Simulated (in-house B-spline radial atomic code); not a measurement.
# Rg²³⁺: excited configurations

Wanted: excitation energies of Rg²³⁺ as differences of total energies (ΔSCF).

Program: in-house B-spline radial atomic code version 1. Level of theory: Dirac-Hartree-Fock, average of configuration, Fermi nucleus, basis-set limit. These are calculated values, not measurements, unless marked.

## Step 1: Starting point

```
element       : roentgenium (Z = 111)
charge        : +23
electrons     : 88
configuration : [Xe] 4f14 5d10 5f8 6s2
Hamiltonian   : Dirac-Coulomb
nucleus       : Fermi, rms radius 6.052 fm
```

The outer shells:

[Xe] 4f14 5d10 5f8 6s2
```
[Xe] core
4f [↑↓][↑↓][↑↓][↑↓][↑↓][↑↓][↑↓]
5d [↑↓][↑↓][↑↓][↑↓][↑↓]
5f [↑↓][↑ ][↑ ][↑ ][↑ ][↑ ][↑ ]
6s [↑↓]
```

The boxes draw the filling by Hund's rule, which heavy ions in jj coupling don't follow; these runs average over all states of the configuration.

The configuration is taken from the isoelectronic series, and need not be the lowest at this charge.

Settings, as recorded:

```ini
Z = 111
electrons = 88.0
configuration = [Xe] 4f14 5d10 5f8 6s2
hamiltonian = dirac
method = hf
spin_polarised = False
nucleus = fermi
rms_radius = 6.0522139476378785
mass_number = 282
atomic_mass = 282.169343
speed_of_light = 137.035999084
```

From the earlier run of the reference: total energy -45976.946484 hartree. Levels, eight at most:

```csv
orbital,occupation,energy (eV),<r> (bohr)
5s1/2,2,-1309.38,0.4596
5p1/2,2,-1196.28,0.4675
5p3/2,4,-986.26,0.5423
5d3/2,4,-816.82,0.5655
5d5/2,6,-785.15,0.5870
6s1/2,2,-600.66,0.8462
5f5/2,3.42857,-584.67,0.6364
5f7/2,4.57143,-577.54,0.6468
```

## Step 2: Run with [Xe] 4f14 5d9 5f8 6s2 8f1

Changes to the settings of step 1:

```diff
@@ -2,3 +2,3 @@
 electrons = 88.0
-configuration = [Xe] 4f14 5d10 5f8 6s2
+configuration = [Xe] 4f14 5d9 5f8 6s2 8f1
 hamiltonian = dirac
```

Results of the run (chosen fields of its result record, rounded):

```text
{
  "status": "converged",
  "scf [iteration, energy, orbital gradient]": [
    [1, -45878.487868, 4.0],
    [2, -45945.3834533, 1.04],
    [3, -45952.9853817, 0.3],
    [4, -45953.6925801, 0.106],
    [5, -45953.7652008, 0.0342],
    [6, -45953.7752184, 0.00593],
    [7, -45953.7753615, 9.55e-05],
    [8, -45953.7753616, 5.93e-06],
    [9, -45953.7753616, 1.84e-07]
  ],
  "energy [hartree]": {"total": -45953.7753616, "kinetic": 64924.5490132, "nuclear": -124774.19953, "coulomb": 14531.5847424, "exact_exchange": -635.709587528},
  "breit [hartree]": {"gaunt": 85.42483, "retardation": -8.66133, "frequency_dependence": -2.448461},
  "qed [hartree]": {"uehling": -28.97155, "wichmann_kroll": 1.821267},
  "recoil [hartree]": 0.04384497,
  "orbitals [hartree, bohr; first row names the columns]": [
    ["name", "occ", "eps", "<r>"],
    ["1s1/2", 2.0, -6922.2357, 0.0099943],
    ["2s1/2", 2.0, -1425.7305, 0.040981],
    ["2p1/2", 2.0, -1386.6826, 0.031926],
    ["2p3/2", 4.0, -1007.9501, 0.045099],
    ["3s1/2", 2.0, -400.50416, 0.10844],
    ["3p1/2", 2.0, -381.8747, 0.10042],
    ["3p3/2", 4.0, -289.83253, 0.12379],
    ["3d3/2", 4.0, -261.18886, 0.1057],
    ["3d5/2", 6.0, -245.36012, 0.11209],
    ["4s1/2", 2.0, -130.69344, 0.23263],
    ["4p1/2", 2.0, -121.62201, 0.22835],
    ["4p3/2", 4.0, -95.16981, 0.26999],
    ["4d3/2", 4.0, -81.135484, 0.26175],
    ["4d5/2", 6.0, -76.788347, 0.27302],
    ["5s1/2", 2.0, -49.09225, 0.45848],
    ["5p1/2", 2.0, -44.910447, 0.46608],
    ["5p3/2", 4.0, -37.126632, 0.54009],
    ["4f5/2", 6.0, -58.41561, 0.25218],
    ["4f7/2", 8.0, -57.154907, 0.2574],
    ["5d3/2", 3.6, -30.932599, 0.56204],
    ["5d5/2", 5.4, -29.75479, 0.58301],
    ["5f5/2", 3.4286, -22.323808, 0.62951],
    ["5f7/2", 4.5714, -22.05445, 0.63953],
    ["6s1/2", 2.0, -22.754953, 0.83834],
    ["8f5/2", 0.42857, -6.087198, 2.7328],
    ["8f7/2", 0.57143, -6.0549567, 2.7483]
  ],
  "sum_r [bohr^k]": {"-1": 1124.902, "1": 29.29498, "2": 22.00324},
  "energy_minus_base [hartree]": 23.1711226
}
```

Run time: 1.2 s. Hardware: 1 thread, shared host.

energy_minus_base is the energy less that of the reference run.

## Step 3: [Xe] 4f14 5d9 5f8 6s2 8g1

Changes to the settings of step 2:

```diff
@@ -2,3 +2,3 @@
 electrons = 88.0
-configuration = [Xe] 4f14 5d9 5f8 6s2 8f1
+configuration = [Xe] 4f14 5d9 5f8 6s2 8g1
 hamiltonian = dirac
```

From the record:

```text
{
  "status": "converged",
  "scf [iteration, energy, orbital gradient]": [
    [1, -45877.2828704, 4.0],
    [2, -45944.2360817, 1.04],
    [3, -45952.0188778, 0.301],
    [4, -45952.7367166, 0.105],
    [5, -45952.809744, 0.0343],
    [6, -45952.819955, 0.00614],
    [7, -45952.8201076, 9.11e-05],
    [8, -45952.8201076, 6.37e-06],
    [9, -45952.8201076, 2e-07]
  ],
  "energy [hartree]": {"total": -45952.8201076, "kinetic": 64923.5989741, "nuclear": -124769.22669, "coulomb": 14528.5038519, "exact_exchange": -635.696243186},
  "breit [hartree]": {"gaunt": 85.42345, "retardation": -8.661102, "frequency_dependence": -2.448479},
  "qed [hartree]": {"uehling": -28.97159, "wichmann_kroll": 1.82127},
  "recoil [hartree]": 0.04384371,
  "orbitals [hartree, bohr; first row names the columns]": [
    ["name", "occ", "eps", "<r>"],
    ["1s1/2", 2.0, -6922.2808, 0.0099943],
    ["2s1/2", 2.0, -1425.7763, 0.040981],
    ["2p1/2", 2.0, -1386.7283, 0.031926],
    ["2p3/2", 4.0, -1007.9959, 0.045099],
    ["3s1/2", 2.0, -400.54697, 0.10844],
    ["3p1/2", 2.0, -381.91796, 0.10042],
    ["3p3/2", 4.0, -289.87366, 0.12379],
    ["3d3/2", 4.0, -261.23141, 0.10569],
    ["3d5/2", 6.0, -245.40219, 0.11209],
    ["4s1/2", 2.0, -130.72571, 0.23262],
    ["4p1/2", 2.0, -121.65464, 0.22835],
    ["4p3/2", 4.0, -95.200619, 0.26998],
    ["4d3/2", 4.0, -81.167019, 0.26175],
    ["4d5/2", 6.0, -76.819503, 0.27301],
    ["5s1/2", 2.0, -49.121713, 0.45849],
    ["5p1/2", 2.0, -44.940015, 0.46609],
    ["5p3/2", 4.0, -37.157246, 0.54011],
    ["4f5/2", 6.0, -58.448109, 0.25217],
    ["4f7/2", 8.0, -57.187151, 0.25739],
    ["5d3/2", 3.6, -30.963481, 0.56207],
    ["5d5/2", 5.4, -29.785891, 0.58305],
    ["5f5/2", 3.4286, -22.354945, 0.6296],
    ["5f7/2", 4.5714, -22.085638, 0.63962],
    ["6s1/2", 2.0, -22.786901, 0.83837],
    ["8g7/2", 0.44444, -5.1173432, 3.0845],
    ["8g9/2", 0.55556, -5.1106001, 3.0891]
  ],
  "sum_r [bohr^k]": {"-1": 1124.857, "1": 29.64135, "2": 24.41009},
  "energy_minus_base [hartree]": 24.1263765
}
```

Run time: 1.4 s. Hardware: 1 thread, shared host.

## Step 4: [Xe] 4f13 5d10 5f8 6s2 8p1

Changes to the settings of step 3:

```diff
@@ -2,3 +2,3 @@
 electrons = 88.0
-configuration = [Xe] 4f14 5d9 5f8 6s2 8g1
+configuration = [Xe] 4f13 5d10 5f8 6s2 8p1
 hamiltonian = dirac
```

From the record:

```text
{
  "status": "converged",
  "scf [iteration, energy, orbital gradient]": [
    [1, -45844.993128, 4.14],
    [2, -45918.5725531, 1.02],
    [3, -45927.9282184, 0.331],
    [4, -45928.7946474, 0.111],
    [5, -45928.8788573, 0.0366],
    [6, -45928.8916768, 0.00542],
    [7, -45928.8918068, 9.63e-05],
    [8, -45928.8918068, 6.46e-06],
    [9, -45928.8918068, 2.18e-07]
  ],
  "energy [hartree]": {"total": -45928.8918068, "kinetic": 64907.3813239, "nuclear": -124667.965298, "coulomb": 14464.7643564, "exact_exchange": -633.0721896},
  "breit [hartree]": {"gaunt": 85.44392, "retardation": -8.667264, "frequency_dependence": -2.450789},
  "qed [hartree]": {"uehling": -28.97484, "wichmann_kroll": 1.82148},
  "recoil [hartree]": 0.04385482,
  "orbitals [hartree, bohr; first row names the columns]": [
    ["name", "occ", "eps", "<r>"],
    ["1s1/2", 2.0, -6923.2282, 0.0099944],
    ["2s1/2", 2.0, -1426.8365, 0.040983],
    ["2p1/2", 2.0, -1387.7575, 0.031928],
    ["2p3/2", 4.0, -1009.0759, 0.045102],
    ["3s1/2", 2.0, -401.76158, 0.10844],
    ["3p1/2", 2.0, -383.1202, 0.10042],
    ["3p3/2", 4.0, -291.06976, 0.12376],
    ["3d3/2", 4.0, -262.41839, 0.10567],
    ["3d5/2", 6.0, -246.59291, 0.11205],
    ["4s1/2", 2.0, -131.636, 0.23218],
    ["4p1/2", 2.0, -122.56786, 0.22786],
    ["4p3/2", 4.0, -95.957762, 0.26921],
    ["4d3/2", 4.0, -81.932768, 0.26051],
    ["4d5/2", 6.0, -77.548678, 0.27162],
    ["5s1/2", 2.0, -49.434591, 0.45646],
    ["5p1/2", 2.0, -45.260202, 0.4638],
    ["5p3/2", 4.0, -37.376117, 0.53719],
    ["4f5/2", 5.5714, -59.334462, 0.25048],
    ["4f7/2", 7.4286, -58.05874, 0.2556],
    ["5d3/2", 4.0, -31.105928, 0.55861],
    ["5d5/2", 6.0, -29.90537, 0.57955],
    ["5f5/2", 3.4286, -22.467248, 0.62365],
    ["5f7/2", 4.5714, -22.190607, 0.63372],
    ["6s1/2", 2.0, -22.779165, 0.83498],
    ["8p1/2", 0.33333, -8.4835964, 2.1082],
    ["8p3/2", 0.66667, -7.8528132, 2.2785]
  ],
  "sum_r [bohr^k]": {"-1": 1123.945, "1": 28.94493, "2": 19.18189},
  "energy_minus_base [hartree]": 48.0546773
}
```

Wall time 1.2 s (1 thread, shared host).

## Step 5: Configuration [Xe] 4f14 5d10 5f7 6s2 9s1

Changes to the settings of step 4:

```diff
@@ -2,3 +2,3 @@
 electrons = 88.0
-configuration = [Xe] 4f13 5d10 5f8 6s2 8p1
+configuration = [Xe] 4f14 5d10 5f7 6s2 9s1
 hamiltonian = dirac
```

From the record:

```text
{
  "status": "converged",
  "scf [iteration, energy, orbital gradient]": [
    [1, -45887.9765256, 4.0],
    [2, -45953.9247371, 0.901],
    [3, -45961.3283394, 0.304],
    [4, -45962.0189837, 0.108],
    [5, -45962.0897565, 0.0308],
    [6, -45962.0995584, 0.00634],
    [7, -45962.099729, 5.51e-05],
    [8, -45962.0997291, 3.63e-06],
    [9, -45962.0997291, 1.05e-07]
  ],
  "energy [hartree]": {"total": -45962.0997291, "kinetic": 64935.5243331, "nuclear": -124800.024103, "coulomb": 14539.5068197, "exact_exchange": -637.106779152},
  "breit [hartree]": {"gaunt": 85.45833, "retardation": -8.666353, "frequency_dependence": -2.448669},
  "qed [hartree]": {"uehling": -28.97298, "wichmann_kroll": 1.821346},
  "recoil [hartree]": 0.04384632,
  "orbitals [hartree, bohr; first row names the columns]": [
    ["name", "occ", "eps", "<r>"],
    ["1s1/2", 2.0, -6922.0135, 0.0099943],
    ["2s1/2", 2.0, -1425.5469, 0.040982],
    ["2p1/2", 2.0, -1386.4858, 0.031927],
    ["2p3/2", 4.0, -1007.7747, 0.045101],
    ["3s1/2", 2.0, -400.40972, 0.10845],
    ["3p1/2", 2.0, -381.77132, 0.10043],
    ["3p3/2", 4.0, -289.74205, 0.1238],
    ["3d3/2", 4.0, -261.08743, 0.1057],
    ["3d5/2", 6.0, -245.26367, 0.11209],
    ["4s1/2", 2.0, -130.62334, 0.23262],
    ["4p1/2", 2.0, -121.55182, 0.22835],
    ["4p3/2", 4.0, -95.097222, 0.27],
    ["4d3/2", 4.0, -81.06898, 0.26147],
    ["4d5/2", 6.0, -76.722126, 0.2727],
    ["5s1/2", 2.0, -49.06988, 0.45874],
    ["5p1/2", 2.0, -44.901056, 0.46643],
    ["5p3/2", 4.0, -37.132434, 0.5404],
    ["4f5/2", 6.0, -58.337954, 0.25223],
    ["4f7/2", 8.0, -57.077283, 0.25744],
    ["5d3/2", 4.0, -30.871839, 0.56275],
    ["5d5/2", 6.0, -29.694247, 0.58384],
    ["5f5/2", 3.0, -22.323623, 0.63007],
    ["5f7/2", 4.0, -22.055666, 0.64014],
    ["6s1/2", 2.0, -22.752099, 0.83856],
    ["9s1/2", 1.0, -6.4301527, 2.8194]
  ],
  "sum_r [bohr^k]": {"-1": 1125.135, "1": 29.32473, "2": 22.32069},
  "energy_minus_base [hartree]": 14.8467551
}
```

It took 1.1 s on 1 thread, shared host.

## Step 6: Run with [Xe] 4f14 5d9 5f8 6s2 10g1

Changes to the settings of step 5:

```diff
@@ -2,3 +2,3 @@
 electrons = 88.0
-configuration = [Xe] 4f14 5d10 5f7 6s2 9s1
+configuration = [Xe] 4f14 5d9 5f8 6s2 10g1
 hamiltonian = dirac
```

From the record:

```text
{
  "status": "converged",
  "scf [iteration, energy, orbital gradient]": [
    [1, -45875.371558, 4.0],
    [2, -45942.3378873, 1.04],
    [3, -45950.0983866, 0.3],
    [4, -45950.8149716, 0.105],
    [5, -45950.8879294, 0.0343],
    [6, -45950.8981226, 0.00611],
    [7, -45950.8982735, 9.13e-05],
    [8, -45950.8982735, 6.25e-06],
    [9, -45950.8982735, 2e-07]
  ],
  "energy [hartree]": {"total": -45950.8982735, "kinetic": 64921.7528925, "nuclear": -124751.446984, "coulomb": 14514.4680784, "exact_exchange": -635.672260022},
  "breit [hartree]": {"gaunt": 85.42396, "retardation": -8.66115, "frequency_dependence": -2.448494},
  "qed [hartree]": {"uehling": -28.97164, "wichmann_kroll": 1.821273},
  "recoil [hartree]": 0.04384144,
  "orbitals [hartree, bohr; first row names the columns]": [
    ["name", "occ", "eps", "<r>"],
    ["1s1/2", 2.0, -6922.4415, 0.0099943],
    ["2s1/2", 2.0, -1425.9377, 0.040981],
    ["2p1/2", 2.0, -1386.8895, 0.031926],
    ["2p3/2", 4.0, -1008.1575, 0.045099],
    ["3s1/2", 2.0, -400.7102, 0.10844],
    ["3p1/2", 2.0, -382.08096, 0.10042],
    ["3p3/2", 4.0, -290.03729, 0.12379],
    ["3d3/2", 4.0, -261.39456, 0.10569],
    ["3d5/2", 6.0, -245.56552, 0.11209],
    ["4s1/2", 2.0, -130.89096, 0.23262],
    ["4p1/2", 2.0, -121.81976, 0.22835],
    ["4p3/2", 4.0, -95.365453, 0.26998],
    ["4d3/2", 4.0, -81.33168, 0.26174],
    ["4d5/2", 6.0, -76.984052, 0.27301],
    ["5s1/2", 2.0, -49.281897, 0.45844],
    ["5p1/2", 2.0, -45.099812, 0.46604],
    ["5p3/2", 4.0, -37.314368, 0.54002],
    ["4f5/2", 6.0, -58.612494, 0.25216],
    ["4f7/2", 8.0, -57.351519, 0.25738],
    ["5d3/2", 3.6, -31.119659, 0.56195],
    ["5d5/2", 5.4, -29.941368, 0.5829],
    ["5f5/2", 3.4286, -22.508755, 0.62932],
    ["5f7/2", 4.5714, -22.239126, 0.63932],
    ["6s1/2", 2.0, -22.933443, 0.838],
    ["10g7/2", 0.44444, -3.1932539, 5.2111],
    ["10g9/2", 0.55556, -3.18998, 5.2168]
  ],
  "sum_r [bohr^k]": {"-1": 1124.697, "1": 31.76355, "2": 44.25877},
  "energy_minus_base [hartree]": 26.0482106
}
```

Run time: 3.6 s. Hardware: 1 thread, shared host.

## Step 7: The excitation energies

| net move | configuration | energy above the reference (eV) | largest <r> (bohr) |
| --- | --- | --- | --- |
| 5f → 9s | [Xe] 4f14 5d10 5f7 6s2 9s1 | 404.00 | 2.82 |
| 5d → 8f | [Xe] 4f14 5d9 5f8 6s2 8f1 | 630.52 | 2.75 |
| 5d → 8g | [Xe] 4f14 5d9 5f8 6s2 8g1 | 656.51 | 3.09 |
| 5d → 10g | [Xe] 4f14 5d9 5f8 6s2 10g1 | 708.81 | 5.22 |
| 4f → 8p | [Xe] 4f13 5d10 5f8 6s2 8p1 | 1307.63 | 2.28 |

Quantum defects of the promoted electron, δ = n − ζ/√(−2ε) with ζ = 24 and ε its orbital energy in hartree:

| promotion | δ |
| --- | --- |
| 5f → 9s | 2.308 |
| 5d → 8f | 1.111 |
| 5d → 8g | 0.495 |
| 5d → 10g | 0.500 |
| 4f → 8p | 2.024 |

The energies run from 404.00 eV (5f → 9s) to 1307.63 eV (4f → 8p). Koopmans' estimate of the ionisation threshold is 577.54 eV; 4 configurations exceed it by over 2 % and could autoionise. Two partly filled shells share a symmetry and can mix in the average, which may lower the energy, for: 5d → 8f; 4f → 8p. These are averages over configurations, without correlation, not spectroscopic levels.
